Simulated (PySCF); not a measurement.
**CH6AlAs (SMILES C[AsH][AlH2]): MP2/ma-def2-TZVP**

Aim: the vertical ionisation energy of CH6AlAs at MP2/ma-def2-TZVP, from 2 runs. The job is set up through a Python script.

The calculation is run with PySCF 2.14.0.

**1. Starting point**

The species is CH6AlAs (9 atoms), meant as a singlet with charge 0. As SMILES, `C[AsH][AlH2]`. The shape is that of a PBE0-D4/def2-TZVP optimisation.

Bond lengths: C1–As2 1.984 Å, As2–Al3 2.423 Å, C1–H4 1.090 Å, C1–H5 1.090 Å, C1–H6 1.088 Å, As2–H7 1.524 Å, Al3–H8 1.588 Å, Al3–H9 1.590 Å. Some angles: C1–As2–Al3 99.6°, C1–As2–H7 98.0°, Al3–As2–H7 91.7°, As2–C1–H4 108.3°, As2–C1–H5 107.9°, As2–C1–H6 113.4°, As2–Al3–H8 119.6°, As2–Al3–H9 120.0°, H4–C1–H5 108.6°, H4–C1–H6 109.5°.

**2. A single-point energy at MP2/ma-def2-TZVP**

Input file calc.py:

```python
# C[AsH][AlH2]
from pyscf import gto, mp

mol = gto.M(
    atom='''
C     -0.899510     2.191515    -1.604000
As     0.960359    -1.048420    -1.931111
Al     0.293474    -2.740292     2.270695
H     -0.525911     3.322516    -3.283777
H     -2.912446     1.760280    -1.535591
H     -0.383614     3.263935     0.071999
H      3.579330    -0.083148    -1.218684
H      2.292049    -4.652317     3.435711
H     -2.236302    -2.101375     3.762445
''',
    max_memory=1860,
    unit='bohr',
    basis='ma-def2-tzvp',
    verbose=3,
)

myscf = mol.RHF()
myscf.conv_tol = 1e-10
myscf.kernel()
if not myscf.converged:
    myscf = myscf.newton().run(myscf.mo_coeff, myscf.mo_occ)

pt = mp.MP2(myscf, frozen=15).run()
e_final = pt.e_tot
print('Final energy', e_final)
```

Run with:

```console
OMP_NUM_THREADS=1 python calc.py
```

The log of the run:

```text
converged SCF energy = -2517.49393624396
E(RMP2) = -2518.01256489868  E_corr = -0.518628654722304
E(SCS-RMP2) = -2518.00834680104  E_corr = -0.514410557078822
Final energy -2518.0125648986796
```

Run time: 16 s. Hardware: 1 thread of Intel Xeon Platinum 8259CL at 2.50GHz (Skylake/Cascade Lake), shared host; peak memory 1 GiB.

**3. The doublet cation at the same level**

Input file input.py:

```python
from pyscf import gto, mp

molecule = gto.M(
    atom=[
    ('C', (-0.476000, 1.159700, -0.848800)),
    ('As', (0.508200, -0.554800, -1.021900)),
    ('Al', (0.155300, -1.450100, 1.201600)),
    ('H', (-0.278300, 1.758200, -1.737700)),
    ('H', (-1.541200, 0.931500, -0.812600)),
    ('H', (-0.203000, 1.727200, 0.038100)),
    ('H', (1.894100, -0.044000, -0.644900)),
    ('H', (1.212900, -2.461900, 1.818100)),
    ('H', (-1.183400, -1.112000, 1.991000)),
],
    spin=1,
    verbose=4,
    charge=1,
    basis='ma-def2-tzvp',
    max_memory=1860,
)

mf = molecule.UHF()
mf.conv_tol = 1e-10
mf.kernel()
if not mf.converged:
    mf = mf.newton().run(mf.mo_coeff, mf.mo_occ)

pt = mp.MP2(mf, frozen=15).run()
e_tot = pt.e_tot
print('E(%s) = %.9f' % ('MP2', e_tot))
```

Run with:

```console
OMP_NUM_THREADS=1 python input.py
```

The log of the run:

```text
PySCF version 2.14.0

[INPUT] num. atoms = 9
[INPUT] num. electrons = 57
[INPUT] charge = 1
[INPUT] spin (= nelec alpha-beta = 2S) = 1
[INPUT] symmetry False subgroup None
[INPUT] Mole.unit = angstrom
[INPUT] Symbol           X                Y                Z      unit          X                Y                Z       unit  Magmom
[INPUT]  1 C     -0.476000000000   1.159700000000  -0.848800000000 AA   -0.899509635293   2.191515386658  -1.603999534531 Bohr   0.0
[INPUT]  2 As     0.508200000000  -0.554800000000  -1.021900000000 AA    0.960358816504  -1.048420053909  -1.931111126693 Bohr   0.0
[INPUT]  3 Al     0.155300000000  -1.450100000000   1.201600000000 AA    0.293474467145  -2.740291853232   2.270694911277 Bohr   0.0
[INPUT]  4 H     -0.278300000000   1.758200000000  -1.737700000000 AA   -0.525910780466   3.322516472210  -3.283777086657 Bohr   0.0
[INPUT]  5 H     -1.541200000000   0.931500000000  -0.812600000000 AA   -2.912445903180   1.760279885032  -1.535591448822 Bohr   0.0
[INPUT]  6 H     -0.203000000000   1.727200000000   0.038100000000 AA   -0.383614403287   3.263934962349   0.071998565346 Bohr   0.0
[INPUT]  7 H      1.894100000000  -0.044000000000  -0.644900000000 AA    3.579330252539  -0.083147949481  -1.218684377732 Bohr   0.0
[INPUT]  8 H      1.212900000000  -2.461900000000   1.818100000000 AA    2.292048816485  -4.652316746067   3.435711067072 Bohr   0.0
[INPUT]  9 H     -1.183400000000  -1.112000000000   1.991000000000 AA   -2.236301895810  -2.101375450516   3.762444714009 Bohr   0.0

nuclear repulsion = 231.17972221786
number of shells = 70
number of NR pGTOs = 272
number of NR cGTOs = 164
basis = ma-def2-tzvp
ecp = {}

******** <class 'pyscf.scf.uhf.UHF'> ********
method = UHF
initial guess = minao
damping factor = 0
level_shift factor = 0
DIIS = <class 'pyscf.scf.diis.CDIIS'>
diis_start_cycle = 1
diis_space = 8
diis_damp = 0
SCF conv_tol = 1e-10
SCF conv_tol_grad = None
SCF max_cycles = 50
direct_scf = True
direct_scf_tol = 1e-13
number electrons alpha = 29  beta = 28
Set gradient conv threshold to 1e-05
init E= -2516.60022758317
[... the frontier-level lines of each cycle are left out ...]

cycle= 1 E= -2517.12646413489  delta_E= -0.526  |g|= 0.294  |ddm|= 1.49
cycle= 2 E= -2517.19753216553  delta_E= -0.0711  |g|= 0.144  |ddm|= 0.455
cycle= 3 E= -2517.20642602464  delta_E= -0.00889  |g|= 0.0461  |ddm|= 0.132
cycle= 4 E= -2517.20913948407  delta_E= -0.00271  |g|= 0.0158  |ddm|= 0.0897
cycle= 5 E= -2517.20972626006  delta_E= -0.000587  |g|= 0.00825  |ddm|= 0.0367
cycle= 6 E= -2517.20997702117  delta_E= -0.000251  |g|= 0.00514  |ddm|= 0.0247
cycle= 7 E= -2517.21011141462  delta_E= -0.000134  |g|= 0.00362  |ddm|= 0.0186
cycle= 8 E= -2517.21020045285  delta_E= -8.9e-05  |g|= 0.0023  |ddm|= 0.0183
cycle= 9 E= -2517.21024939931  delta_E= -4.89e-05  |g|= 0.000873  |ddm|= 0.02
cycle= 10 E= -2517.21025520886  delta_E= -5.81e-06  |g|= 0.000328  |ddm|= 0.00731
cycle= 11 E= -2517.21025571786  delta_E= -5.09e-07  |g|= 0.000161  |ddm|= 0.00199
cycle= 12 E= -2517.21025580666  delta_E= -8.88e-08  |g|= 9.23e-05  |ddm|= 0.000577
cycle= 13 E= -2517.21025583878  delta_E= -3.21e-08  |g|= 5.19e-05  |ddm|= 0.000328
cycle= 14 E= -2517.21025585094  delta_E= -1.22e-08  |g|= 1.88e-05  |ddm|= 0.00028
cycle= 15 E= -2517.21025585203  delta_E= -1.09e-09  |g|= 7.31e-06  |ddm|= 8.29e-05
cycle= 16 E= -2517.21025585217  delta_E= -1.42e-10  |g|= 3.27e-06  |ddm|= 2.03e-05
cycle= 17 E= -2517.21025585218  delta_E= -1e-11  |g|= 1.81e-06  |ddm|= 8.66e-06
Extra cycle  E= -2517.21025585219  delta_E= -1e-11  |g|= 1.27e-06  |ddm|= 2.86e-06
converged SCF energy = -2517.21025585219  <S^2> = 0.76839194  2S+1 = 2.0183081

******** <class 'pyscf.mp.ump2.UMP2'> ********
nocc = (np.int64(14), np.int64(13)), nmo = (149, 149)
frozen orbitals 15
E(UMP2) = -2517.69268023118  E_corr = -0.482424378991955
E(SCS-UMP2) = -2517.68963943191  E_corr = -0.479383579726421
E_corr(same-spin) = -0.114837317381453
E_corr(oppo-spin) = -0.367587061610503
E(MP2) = -2517.692680231
```

Wall time 77 s (1 thread of Intel Xeon Platinum 8259CL at 2.50GHz (Skylake/Cascade Lake), shared host); peak memory 1.5 GiB.

**4. Summary of results**

Level: MP2/ma-def2-TZVP, 15 core orbitals frozen.

| quantity | value |
| --- | --- |
| singlet CH6AlAs: total energy | -2518.01256 Eh |
| singlet CH6AlAs: dipole moment (Hartree–Fock density) | 1.15 D |
| singlet CH6AlAs: HOMO energy (Hartree–Fock orbitals) | -8.87 eV |
| singlet CH6AlAs: LUMO energy (Hartree–Fock orbitals) | 0.57 eV |
| singlet CH6AlAs: HOMO–LUMO gap (Hartree–Fock orbitals) | 9.45 eV |
| singlet CH6AlAs: correlation energy (15 core orbitals frozen) | -518.6 mEh |
| doublet cation: total energy | -2517.69268 Eh |
| doublet cation: HOMO energy (Hartree–Fock orbitals) (highest over α and β) | -16.27 eV |
| doublet cation: LUMO energy (Hartree–Fock orbitals) (lowest over α and β) | -6.69 eV |
| doublet cation: correlation energy (15 core orbitals frozen) | -482.4 mEh |
| doublet cation: ⟨S²⟩ of the reference determinant | 0.768 |
| vertical ionisation energy (to the doublet cation) | 8.705 eV |

Removing an electron at fixed nuclei costs 8.70 eV (201 kcal/mol). Mulliken charges (doublet cation) of the mean-field density run from -0.45 on C1 to +0.44 on Al3; they depend strongly on the basis.
